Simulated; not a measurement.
# Ga: properties of a relaxed candidate, part 2 of 3

This session takes a relaxed cell of Ga and sets out to see whether it has a gap, which orbitals make up the states near it and how charge is shared, tighten the relaxation, compute its phonons and repeat the electronic structure at other levels of theory.

DFT PBE, scalar-relativistic, plane waves, PAW. The steps go on from the part before.

### Step 5. Force constants and dispersion

The input, input.yaml:

```yaml
crystal:
  lattice:
    - [2.8153554133, 0.0, 0.0]
    - [-1.4076777066, 2.4381693086, 0.0]
    - [0.0, 0.0, 28.42017296]
  atoms:
    - { symbol: Ga, position: [0.0, 0.0, 0.3467734253] }
    - { symbol: Ga, position: [0.0, 0.0, 0.251393237] }
  periodic: [true, true, false]
basis:
  ecutwfc: 420
kpoints:
  mp_grid: { grid: [24, 24, 1] }
hamiltonian:
  xc: pbe
scf:
  occupations: { method: fermi_dirac, width: 0.15 }
output:
  eigenvalues: true
phonons:
  method: dfpt
  eigenvectors: true
  qmesh: [3, 3, 1]
  temperatures: { t_max: 1000, t_step: 100 }
  qpath:
    path:
      - [[0.0, 0.0, 0.0], [0.5, 0.0, 0.0], [0.33333333, 0.33333333, 0.0], [0.0, 0.0, 0.0], [0.0, 0.0, 0.5], [0.5, 0.0, 0.5], [0.33333333, 0.33333333, 0.5], [0.0, 0.0, 0.5]]
      - [[0.5, 0.0, 0.5], [0.5, 0.0, 0.0]]
      - [[0.33333333, 0.33333333, 0.5], [0.33333333, 0.33333333, 0.0]]
    npoints: 8
```

On the command line:

```
> dft run input.yaml --threads 1 --pin off --max-ram 2048MiB --backend cpu --events-out ev --progress --plain --runs-dir out
```

The log of the run:

```text
Warning: crystal.symmetry: narrowed to the stabiliser of the run's FFT grids — unitary ops 24 → 12. A phonons.method: dfpt run fills in the rows of the dynamical matrix that it does not solve by its symmetry operations, which is exact only for operations that map its FFT grids onto themselves: filled in by any other, the frequencies could depend on the order in which like atoms are typed, or, by more than the grids' own error, on where the crystal sits among the grids' points. Excluded: 12 operations. The run can therefore solve more perturbations, solve them on more k-points, or both, and cost more. For want of the inversions among the excluded, the run solves 1 more atom at a wavevector off the zone centre, unless another operation that is kept relates them there. What has been solved is averaged at the end over the group as it would stand without this narrowing, so modes that an excluded operation of that group ties stay degenerate at the zone centre, at a listed wavevector and on phonons.qmesh. The frequencies solved at two wavevectors that only an excluded operation relates can part slightly; on phonons.qmesh the dispersion is of the mean of their matrices. The dense grid has 20×20×192 points. For the translation: 12 operations, by (0, 0, 0.59816666) in fractions of the vectors along which the grid is laid, which is no whole number of grid spacings to 0.0001 of a spacing. Where that is a fraction whose denominator has no prime factor over 5 and divides a length that a grid can have (4096 at the most), another basis.ecutrho_ratio of 4 or more, another basis.ecutwfc, or accuracy: high, or medium where the input is at high, can give a grid that fits it (a half needs an even number of points, a quarter a multiple of four); the run can then solve fewer perturbations, or solve them on fewer k-points, but it stands on another grid, and a grid that fits is not thereby better converged. Where it is not, no grid fits. A small offset from such a fraction is changed by typing the atoms to more digits, or about another origin; another origin leaves a centring's translation as it is, and the part of a screw's or a glide's along its axis or plane. phonons.method: fd is no sure way round: it reduces its displacements by the same operations, its group is not narrowed and it draws no notice of that. dft run --dry-run shows the grid and draws this notice; the count of symmetry operations that it prints for the crystal is that of the run's own SCF. More: phonons.method in the input reference, under Limitations
Warning: RAYON_NUM_THREADS=1 ignored (pool sized by the plan → 1); use --threads N
band count auto-derived: 18 (N_el = 26.0; filled up to band 13; 17 by the electrons, moments and atoms)
Engine: dft, aarch64-unknown-linux-gnu
Pseudopotentials: kind: paw
Pseudopotential: Ga, paw, valence charge 13, recommended cutoff 420 eV (normal), Ga.paw
Functional definition: PBE
  parameter kappa = 0.804
  parameter beta = 0.06672455060314922
  exchange = pbe_x(kappa = kappa, mu = beta*pi^2/3)
  correlation = pbe_c(beta = beta)
Crystal: 2 atoms, lattice volume = 195.085 Å³
Basis set: ecut = 420 eV, 3875 PW (Γ), exchange–correlation on 40×40×384 points (8 copies of the dense FFT grid, shifted against one another)
Bands: 18, of which v1, the nominal top of the filled ones, is band 13 counted from 1 (12 counted from 0)
Symmetry: 24 space group operations
k-points: 61 of 576 (irreducible under 12 space group operations)
Non-local potential: Ga, projectors of the file, l = 0: 2, l = 1: 2, l = 2: 3, l = 3: 1
PAW form: soft (Blöchl's): semilocal exchange-correlation on the pseudo side does not see the compensation charge
PAW one-centre angular grid: Ga, 590 points (default); XC on 64 Gauss nodes
Initial density: superposition of atomic densities (neutral atoms: chi_scale 0, normalization atom), corrected by the library's trained network
Initial wavefunctions: pseudopotential atomic-orbital guess
Functional: x = pbe(κ = 0.804, μ = 0.2195149727645171), c = pbe(β = 0.06672455060314922)
SCF iter   1: F=—  HF=-7565.694780 eV  |F-HF|=—  |Δ(HF+E_count)|=         —  Δρ=9.19e-4  dr2=2.92e-3  ethr=1.77e-3  ⟨swp⟩=9.0  Hψ=6674  notcnv=0
preconditioner: auto → LDOS  [metal: Δε(μ)=0.122 eV  Ē_g=16.519 eV  σ=0.150 eV  W_gap=0.20  n_scr=16 (ndim 8)  ℏωp=13.6 eV  f_vac=0.753  D(μ)=0.93/eV (n_scr^D=8)  β→1.0]
SCF iter   2: F=—  HF=-7565.696400 eV  |F-HF|=—  |Δ(HF+E_count)|=   1.62e-3  Δρ=8.68e-4  dr2=3.18e-3  ethr=1.12e-5  ⟨swp⟩=3.0  Hψ=3360  notcnv=0
SCF iter   3: F=—  HF=-7565.695612 eV  |F-HF|=—  |Δ(HF+E_count)|=   7.88e-4  Δρ=1.54e-4  dr2=3.52e-5  ethr=1.12e-5  ⟨swp⟩=2.1  Hψ=2039  notcnv=0
SCF iter   4: F=—  HF=-7565.695590 eV  |F-HF|=—  |Δ(HF+E_count)|=   2.18e-5  Δρ=1.39e-4  dr2=2.28e-5  ethr=1.35e-7  ⟨swp⟩=3.2  Hψ=2702  notcnv=0
SCF iter   5: F=—  HF=-7565.695575 eV  |F-HF|=—  |Δ(HF+E_count)|=   1.51e-5  Δρ=1.68e-5  dr2=5.12e-7  ethr=8.78e-8  ⟨swp⟩=2.2  Hψ=1961  notcnv=0
SCF iter   6: F=—  HF=-7565.695598 eV  |F-HF|=—  |Δ(HF+E_count)|=   2.31e-5  Δρ=4.50e-6  dr2=4.29e-8  ethr=1.97e-9  ⟨swp⟩=3.3  Hψ=2560  notcnv=0
SCF iter   7: F=—  HF=-7565.695598 eV  |F-HF|=—  |Δ(HF+E_count)|=   7.83e-8  Δρ=6.49e-7  dr2=1.57e-9  ethr=1.65e-10  ⟨swp⟩=3.0  Hψ=2259  notcnv=0
SCF iter   8: F=—  HF=-7565.695598 eV  |F-HF|=—  |Δ(HF+E_count)|=   2.19e-9  Δρ=1.14e-7  dr2=5.91e-11  ethr=6.02e-12  ⟨swp⟩=3.2  Hψ=2149  notcnv=0
SCF iter   9: F=-7565.695598 eV  HF=-7565.695598 eV  |F-HF|=6.00e-11  |Δ(HF+E_count)|=  3.24e-10  Δρ=1.38e-8  dr2=3.64e-13  ethr=1.00e-12  ⟨swp⟩=11.5  Hψ=7768  notcnv=0
SCF 1 converged in 9 iterations: F = -7565.695598 eV  dr2 = 3.64e-13
NSCF: frozen V_eff on 61 k-points
WARN: eigensolver did not converge in 6 slots of this pass, the one above among them; of largest residual over every band (k=34): 1 band(s) unlocked (lowest unlocked band 17, counted from 0; max residual 5.74e-5 eV among the unlocked bands, 5.74e-5 eV over every band); of lowest unlocked band (k=20): band 17
NSCF: frozen V_eff on 157 k-points
DFPT response loops at q = (0, 0, 0) (fractional): preconditioner auto → none (partly filled bands, converged f_vac=0.751); β = 0.50; Broyden in place of MSR1
NSCF: frozen V_eff on 600 k-points
DFPT response loops at q = (0, 0.3333333333333333, 0) (fractional): mixed as the last ones told, above
phonons.qmesh, q = [0.0000, 0.3333, 0.0000]: its response loops start from zero, take more passes and end by a threshold: the memory limit or budget leaves too little room for the subspace of the ground state's own states beside the solves, or none could be made (phonons.method)
```

It took 9.2 min on 1 thread of Arm Neoverse V2, shared host.

The run hit its time limit, so its numbers aren't used.

### Step 6. Linear response at Γ

The input, input.yaml:

```yaml
crystal:
  lattice:
    - [2.8153554133, 0.0, 0.0]
    - [-1.4076777066, 2.4381693086, 0.0]
    - [0.0, 0.0, 28.42017296]
  atoms:
    - { symbol: Ga, position: [0.0, 0.0, 0.3467734253] }
    - { symbol: Ga, position: [0.0, 0.0, 0.251393237] }
  periodic: [true, true, false]
basis:
  ecutwfc: 420
kpoints:
  mp_grid: { grid: [24, 24, 1] }
hamiltonian:
  xc: pbe
scf:
  occupations: { method: fermi_dirac, width: 0.15 }
output:
  eigenvalues: true
phonons:
  method: dfpt
  eigenvectors: true
```

On the command line:

```
> dft run input.yaml --threads 1 --pin off --max-ram 2048MiB --backend cpu --events-out ev --progress --plain --runs-dir out
```

The log of the run:

```text
Warning: crystal.symmetry: narrowed to the stabiliser of the run's FFT grids — unitary ops 24 → 12. A phonons.method: dfpt run fills in the rows of the dynamical matrix that it does not solve by its symmetry operations, which is exact only for operations that map its FFT grids onto themselves: filled in by any other, the frequencies could depend on the order in which like atoms are typed, or, by more than the grids' own error, on where the crystal sits among the grids' points. Excluded: 12 operations. The run can therefore solve more perturbations, solve them on more k-points, or both, and cost more. What has been solved is averaged at the end over the group as it would stand without this narrowing, so modes that an excluded operation of that group ties stay degenerate at the zone centre, at a listed wavevector and on phonons.qmesh. The frequencies solved at two wavevectors that only an excluded operation relates can part slightly; on phonons.qmesh the dispersion is of the mean of their matrices. The dense grid has 20×20×192 points. For the translation: 12 operations, by (0, 0, 0.59816666) in fractions of the vectors along which the grid is laid, which is no whole number of grid spacings to 0.0001 of a spacing. Where that is a fraction whose denominator has no prime factor over 5 and divides a length that a grid can have (4096 at the most), another basis.ecutrho_ratio of 4 or more, another basis.ecutwfc, or accuracy: high, or medium where the input is at high, can give a grid that fits it (a half needs an even number of points, a quarter a multiple of four); the run can then solve fewer perturbations, or solve them on fewer k-points, but it stands on another grid, and a grid that fits is not thereby better converged. Where it is not, no grid fits. A small offset from such a fraction is changed by typing the atoms to more digits, or about another origin; another origin leaves a centring's translation as it is, and the part of a screw's or a glide's along its axis or plane. phonons.method: fd is no sure way round: it reduces its displacements by the same operations, its group is not narrowed and it draws no notice of that. dft run --dry-run shows the grid and draws this notice; the count of symmetry operations that it prints for the crystal is that of the run's own SCF. More: phonons.method in the input reference, under Limitations
Warning: RAYON_NUM_THREADS=1 ignored (pool sized by the plan → 1); use --threads N
band count auto-derived: 18 (N_el = 26.0; filled up to band 13; 17 by the electrons, moments and atoms)
[... 8 set-up lines as earlier in the session ...]
Crystal: 2 atoms, lattice volume = 195.085 Å³
Basis set: ecut = 420 eV, 3875 PW (Γ), exchange–correlation on 40×40×384 points (8 copies of the dense FFT grid, shifted against one another)
Bands: 18, of which v1, the nominal top of the filled ones, is band 13 counted from 1 (12 counted from 0)
[... 1 set-up line as earlier in the session ...]
k-points: 157 of 576 (irreducible under 2 space group operations, time reversal used)
[... 6 set-up lines as earlier in the session ...]
SCF iter   1: F=—  HF=-7565.694729 eV  |F-HF|=—  |Δ(HF+E_count)|=         —  Δρ=9.16e-4  dr2=2.90e-3  ethr=1.77e-3  ⟨swp⟩=8.9  Hψ=17264  notcnv=0
preconditioner: auto → LDOS  [metal: Δε(μ)=0.122 eV  Ē_g=16.519 eV  σ=0.150 eV  W_gap=0.20  n_scr=16 (ndim 8)  ℏωp=13.6 eV  f_vac=0.753  D(μ)=0.93/eV (n_scr^D=8)  β→1.0]
SCF iter   2: F=—  HF=-7565.696368 eV  |F-HF|=—  |Δ(HF+E_count)|=   1.64e-3  Δρ=8.45e-4  dr2=3.12e-3  ethr=1.12e-5  ⟨swp⟩=3.1  Hψ=8735  notcnv=0
SCF iter   3: F=—  HF=-7565.695612 eV  |F-HF|=—  |Δ(HF+E_count)|=   7.57e-4  Δρ=1.54e-4  dr2=3.62e-5  ethr=1.12e-5  ⟨swp⟩=2.0  Hψ=5227  notcnv=0
SCF iter   4: F=—  HF=-7565.695593 eV  |F-HF|=—  |Δ(HF+E_count)|=   1.88e-5  Δρ=1.38e-4  dr2=2.22e-5  ethr=1.39e-7  ⟨swp⟩=3.2  Hψ=6908  notcnv=0
SCF iter   5: F=—  HF=-7565.695577 eV  |F-HF|=—  |Δ(HF+E_count)|=   1.58e-5  Δρ=1.65e-5  dr2=4.83e-7  ethr=8.55e-8  ⟨swp⟩=2.2  Hψ=5178  notcnv=0
SCF iter   6: F=—  HF=-7565.695598 eV  |F-HF|=—  |Δ(HF+E_count)|=   2.12e-5  Δρ=4.42e-6  dr2=4.01e-8  ethr=1.86e-9  ⟨swp⟩=3.3  Hψ=6621  notcnv=0
SCF iter   7: F=—  HF=-7565.695598 eV  |F-HF|=—  |Δ(HF+E_count)|=   8.13e-8  Δρ=5.84e-7  dr2=1.31e-9  ethr=1.54e-10  ⟨swp⟩=2.8  Hψ=5699  notcnv=0
SCF iter   8: F=—  HF=-7565.695598 eV  |F-HF|=—  |Δ(HF+E_count)|=   1.93e-9  Δρ=9.61e-8  dr2=4.55e-11  ethr=5.05e-12  ⟨swp⟩=3.2  Hψ=5472  notcnv=0
SCF iter   9: F=-7565.695598 eV  HF=-7565.695598 eV  |F-HF|=2.09e-11  |Δ(HF+E_count)|=  3.18e-10  Δρ=1.53e-8  dr2=2.85e-13  ethr=1.00e-12  ⟨swp⟩=11.5  Hψ=19723  notcnv=0
SCF 1 converged in 9 iterations: F = -7565.695598 eV  dr2 = 2.85e-13
DFPT response loops at Γ: preconditioner auto → none (partly filled bands, converged f_vac=0.751); β = 0.50; Broyden in place of MSR1
the run's response loops start from zero, take more passes and end by a threshold: the memory limit or budget leaves too little room for the subspace of the ground state's own states beside the solves, or none could be made (phonons.method)
```

Wall time 3.1 min (1 thread of Arm Neoverse V2, shared host).

It was stopped at the time limit.

(Part 2 of 3 ends here.)
